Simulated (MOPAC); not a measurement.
# C2H4BClO2 (SMILES CC(=O)OBCl): PM3

What is the adiabatic ionisation energy of C2H4BClO2 at PM3? 

Program for the calculation: MOPAC 23.2.5.

17 further runs of the same task are left out: 1 that didn't finish, 16 set aside as unsound or not needed.

## 1. The molecule

C2H4BClO2: 10 atoms, total charge 0, spin state singlet. As SMILES, `CC(=O)OBCl`. All atoms were displaced at random from a relaxed shape. The run starts from this shape.

Bond lengths: C1–C2 1.480 Å, C2–O3 1.194 Å, C2–O4 1.373 Å, O4–B5 1.369 Å, B5–Cl6 1.761 Å, C1–H7 1.084 Å, C1–H8 1.092 Å, C1–H9 1.085 Å, B5–H10 1.164 Å. Some angles: C1–C2–O3 125.7°, C1–C2–O4 110.8°, O3–C2–O4 123.4°, C2–O4–B5 121.6°, O4–B5–Cl6 115.8°, C2–C1–H7 110.3°, C2–C1–H8 110.9°, C2–C1–H9 109.8°, O4–B5–H10 122.6°, Cl6–B5–H10 121.3°.

## 2. A structure relaxation at PM3

File mol.mop:

```
gnorm=0.05 disp cycles=300 mullik precise pm3 aux(precision=6) t=10m threads=1
C2H4BClO2, PM3

C      0.218233    -1.650390    -0.149649
C      0.578347    -0.231365     0.069594
O      1.687735     0.208153     0.108160
O     -0.544813     0.528998     0.283555
B     -0.536126     1.886705     0.110933
Cl    -1.996450     2.733225     0.611880
H     -0.435350    -1.743124    -1.009756
H     -0.345499    -2.044934     0.697854
H      1.117439    -2.238991    -0.301191
H      0.338406     2.447381    -0.414926
```

Started as:

```sh
$ mopac mol.mop
```

mol.out:

```text
MOPAC v23.2.5
PM3 CALCULATION RESULTS
[...]
 *  GNORM      - EXIT WHEN GRADIENT NORM DROPS BELOW 0.050
[...]
           Empirical Formula: C2 H4 O2 B Cl  =    10 atoms
      MOLECULAR POINT GROUP   :   C1
[...]
 CYCLE:     1 TIME:   0.004 TIME LEFT: 10.00M  GRAD.:    80.198 HEAT: -134.2577
[...]
 CYCLE:   125 TIME:   0.004 TIME LEFT:  9.99M  GRAD.:     0.014 HEAT: -140.1988
[...]
     SCF FIELD WAS ACHIEVED
[...]
                              SUM =       -140.19882 KCAL/MOL = FINAL HEAT OF FORMATION
          TOTAL ENERGY            =      -1300.90029 EV
          ELECTRONIC ENERGY       =      -4049.32777 EV
          CORE-CORE REPULSION     =       2748.42748 EV
          COSMO AREA              =        131.71 SQUARE ANGSTROMS
          COSMO VOLUME            =        117.96 CUBIC ANGSTROMS
          GRADIENT NORM           =          0.01402          =       0.00443 PER ATOM
          IONIZATION POTENTIAL    =         10.520169 EV
          HOMO LUMO ENERGIES (EV) =        -10.520 -0.100
          NO. OF FILLED LEVELS    =         17
          MOLECULAR WEIGHT        =        106.3154         POINT GROUP:  C1
[...]
                             CARTESIAN COORDINATES
   1    C        0.156097101    -1.306177565    -0.537864552
   2    C        0.742084636    -0.171608746     0.247732355
   3    O        1.837969040    -0.085410279     0.748023127
   4    O        0.030814456     0.976983678     0.525225585
   5    B       -1.192304445     1.315841053    -0.024928598
   6   Cl       -1.768267426     2.798521755     0.554078147
   7    H       -0.038632916    -1.002281791    -1.575534654
   8    H       -0.794896250    -1.640413092    -0.101487618
   9    H        0.839474628    -2.164978928    -0.560265027
  10    H       -1.778047793     0.700503508    -0.789996993
           Empirical Formula: C2 H4 O2 B Cl  =    10 atoms
[...]
              NET ATOMIC CHARGES AND DIPOLE CONTRIBUTIONS
  ATOM NO.   TYPE          CHARGE      No. of ELECS.   s-Pop       p-Pop
    1          C          -0.134599        4.1346     1.13390     3.00070
    2          C           0.369717        3.6303     1.19786     2.43243
    3          O          -0.305617        6.3056     1.86067     4.44494
    4          O          -0.169948        6.1699     1.74477     4.42518
    5          B          -0.212801        3.2128     1.08007     2.13273
    6         Cl           0.147009        6.8530     1.95485     4.89814
    7          H           0.074833        0.9252     0.92517
    8          H           0.073329        0.9267     0.92667
    9          H           0.076147        0.9239     0.92385
   10          H           0.081929        0.9181     0.91807
 DIPOLE           X         Y         Z       TOTAL
 POINT-CHG.    -2.223    -0.956    -1.440     2.816
 HYBRID         0.170    -0.633    -0.247     0.701
 SUM           -2.053    -1.589    -1.688     3.096
[...]
 * JOB ENDED NORMALLY *
[...]
```

It took 0.69 s on 1 thread of AMD EPYC 7R43 (Zen 3), shared host.

Steps, from the record of the run:

| step | energy from the first frame kept (eV) | largest force (eV/Å) |
| --- | --- | --- |
| 0 | 0.0000 | 1.8422 |
| 5 | -0.1742 | 0.2860 |
| 10 | -0.1928 | 0.1079 |
| 15 | -0.1990 | 0.0562 |
| 20 | -0.2069 | 0.0873 |
| 25 | -0.2117 | 0.0549 |
| 30 | -0.2137 | 0.0669 |
| 35 | -0.2174 | 0.1177 |
| 40 | -0.2181 | 0.0060 |
| 45 | -0.2181 | 0.0098 |
| 50 | -0.2183 | 0.0050 |
| 55 | -0.2183 | 0.1158 |
| 60 | -0.2192 | 0.0120 |
| 65 | -0.2225 | 0.1223 |
| 70 | -0.2285 | 0.0254 |
| 75 | -0.2396 | 0.1386 |
| 80 | -0.2484 | 0.2179 |
| 85 | -0.2540 | 0.0828 |
| 90 | -0.2563 | 0.1448 |
| 95 | -0.2574 | 0.0318 |
| 100 | -0.2575 | 0.0074 |
| 105 | -0.2576 | 0.0025 |
| 110 | -0.2576 | 0.0092 |
| 115 | -0.2576 | 0.0077 |
| 120 | -0.2576 | 0.0011 |
| 124 | -0.2576 | 0.0003 |

After the run. Bond lengths: C1–C2 1.499 Å, C2–O3 1.208 Å, C2–O4 1.379 Å, O4–B5 1.383 Å, B5–Cl6 1.693 Å, C1–H7 1.099 Å, C1–H8 1.098 Å, C1–H9 1.098 Å, B5–H10 1.143 Å. Some angles: C1–C2–O3 128.7°, C1–C2–O4 122.3°, O3–C2–O4 109.0°, C2–O4–B5 125.4°, O4–B5–Cl6 112.3°, C2–C1–H7 110.8°, C2–C1–H8 111.1°, C2–C1–H9 111.1°, O4–B5–H10 126.0°, Cl6–B5–H10 121.7°.

## 3. The doublet cation: a structure relaxation at PM3

File mol.mop:

```
PM3 GNORM=0.05 CYCLES=300 UHF DOUBLET CHARGE=1 DISP THREADS=1 AUX(PRECISION=6)
C2H4BClO2

C      0.156097 +1    -1.306178 +1    -0.537865 +1
C      0.742085 +1    -0.171609 +1     0.247732 +1
O      1.837969 +1    -0.085410 +1     0.748023 +1
O      0.030814 +1     0.976984 +1     0.525226 +1
B     -1.192304 +1     1.315841 +1    -0.024929 +1
Cl    -1.768267 +1     2.798522 +1     0.554078 +1
H     -0.038633 +1    -1.002282 +1    -1.575535 +1
H     -0.794896 +1    -1.640413 +1    -0.101488 +1
H      0.839475 +1    -2.164979 +1    -0.560265 +1
H     -1.778048 +1     0.700504 +1    -0.789997 +1
```

Started as:

```sh
$ mopac mol.mop
```

mol.out, cut to the lines that bear on the results:

```text
MOPAC v23.2.5
PM3 CALCULATION RESULTS
[...]
 *  GNORM      - EXIT WHEN GRADIENT NORM DROPS BELOW 0.050
[...]
           Empirical Formula: C2 H4 O2 B Cl  =    10 atoms
      MOLECULAR POINT GROUP   :   C1
[...]
 CYCLE:     1 TIME:   0.016 TIME LEFT:  2.00D  GRAD.:    93.646 HEAT:  92.70939
[...]
 CYCLE:   102 TIME:   0.004 TIME LEFT:  2.00D  GRAD.:     0.044 HEAT:  88.18924
[...]
     SCF FIELD WAS ACHIEVED
[...]
                              SUM =         88.18924 KCAL/MOL = FINAL HEAT OF FORMATION
          TOTAL ENERGY            =      -1290.99644 EV
          ELECTRONIC ENERGY       =      -4036.45653 EV
          CORE-CORE REPULSION     =       2745.46008 EV
          COSMO AREA              =        131.52 SQUARE ANGSTROMS
          COSMO VOLUME            =        117.34 CUBIC ANGSTROMS
          GRADIENT NORM           =          0.04391          =       0.01389 PER ATOM
          IONIZATION POTENTIAL    =         15.896051 EV
          ALPHA SOMO LUMO (EV)    =        -15.988 -5.334
          BETA  SOMO LUMO (EV)    =        -15.896 -9.078
          NO. OF ALPHA ELECTRONS  =         17
          NO. OF BETA  ELECTRONS  =         16
          MOLECULAR WEIGHT        =        106.3154         POINT GROUP:  Cs
[...]
                             CARTESIAN COORDINATES
[...]
              NET ATOMIC CHARGES AND DIPOLE CONTRIBUTIONS
  ATOM NO.   TYPE          CHARGE      No. of ELECS.   s-Pop       p-Pop
    1          C          -0.117112        4.1171     1.12885     2.98826
    2          C           0.383429        3.6166     1.21682     2.39975
    3          O          -0.188167        6.1882     1.85303     4.33514
    4          O          -0.069586        6.0696     1.74370     4.32588
    5          B          -0.528174        3.5282     1.05788     2.47030
    6         Cl           1.048427        5.9516     1.95126     4.00031
    7          H           0.089303        0.9107     0.91070
    8          H           0.088656        0.9113     0.91134
    9          H           0.110343        0.8897     0.88966
   10          H           0.182882        0.8171     0.81712
 DIPOLE           X         Y         Z       TOTAL
 POINT-CHG.    -6.348     4.250    -0.939     7.697
 HYBRID         0.281    -0.780    -0.242     0.864
 SUM           -6.067     3.470    -1.180     7.088
[...]
                    (S**2)  =    0.756427
[...]
 * JOB ENDED NORMALLY *
[...]
```

Wall time 0.63 s (1 thread of AMD EPYC 7R43 (Zen 3), shared host).

Step by step:

| step | energy from the first frame kept (eV) | largest force (eV/Å) |
| --- | --- | --- |
| 0 | 0.0000 | 2.4173 |
| 5 | -0.1758 | 0.5390 |
| 10 | -0.1946 | 0.0861 |
| 15 | -0.1955 | 0.0182 |
| 20 | -0.1956 | 0.0076 |
| 25 | -0.1956 | 0.0197 |
| 30 | -0.1957 | 0.0157 |
| 35 | -0.1958 | 0.0124 |
| 40 | -0.1958 | 0.0160 |
| 45 | -0.1959 | 0.0157 |
| 50 | -0.1956 | 0.0924 |
| 55 | -0.1959 | 0.0398 |
| 60 | -0.1960 | 0.0053 |
| 65 | -0.1959 | 0.0331 |
| 70 | -0.1960 | 0.0051 |
| 75 | -0.1960 | 0.0050 |
| 80 | -0.1960 | 0.0061 |
| 85 | -0.1960 | 0.0039 |
| 90 | -0.1960 | 0.0076 |
| 95 | -0.1958 | 0.0396 |
| 100 | -0.1960 | 0.0022 |
| 101 | -0.1960 | 0.0009 |

After the run. Bond lengths: C1–C2 1.488 Å, C2–O3 1.192 Å, C2–O4 1.437 Å, O4–B5 1.338 Å, B5–Cl6 1.621 Å, C1–H7 1.100 Å, C1–H8 1.100 Å, C1–H9 1.100 Å, B5–H10 1.181 Å. Some angles: C1–C2–O3 135.4°, C1–C2–O4 120.7°, O3–C2–O4 103.9°, C2–O4–B5 130.6°, O4–B5–Cl6 123.7°, C2–C1–H7 111.2°, C2–C1–H8 111.2°, C2–C1–H9 110.5°, O4–B5–H10 122.7°, Cl6–B5–H10 113.6°.

## 4. Outcome

At PM3:

```
                                                               quantity            value
                                    run 1, PM3: total energy at the end     -47.80720 Eh
                                              run 1, PM3: dipole moment           3.10 D
                                                run 1, PM3: HOMO energy        -10.52 eV
                                                run 1, PM3: LUMO energy         -0.10 eV
                                              run 1, PM3: HOMO–LUMO gap         10.42 eV
                                          run 1, PM3: heat of formation  -140.2 kcal/mol
                                doublet cation: total energy at the end     -47.44324 Eh
                             doublet cation: HOMO energy (over α and β)        -15.90 eV
                             doublet cation: LUMO energy (over α and β)         -9.08 eV
                                      doublet cation: heat of formation    88.2 kcal/mol
                                                   doublet cation: ⟨S²⟩            0.756
adiabatic ionisation energy (to the doublet cation, no zero-point term)         9.904 eV
```

The adiabatic ionisation energy (to the doublet cation, no zero-point term) is 9.90 eV (228 kcal/mol). The optimisation (run 1, PM3) took 124 steps and changed the energy by -0.258 eV. The optimisation (doublet cation) took 101 steps and changed the energy by -0.196 eV.
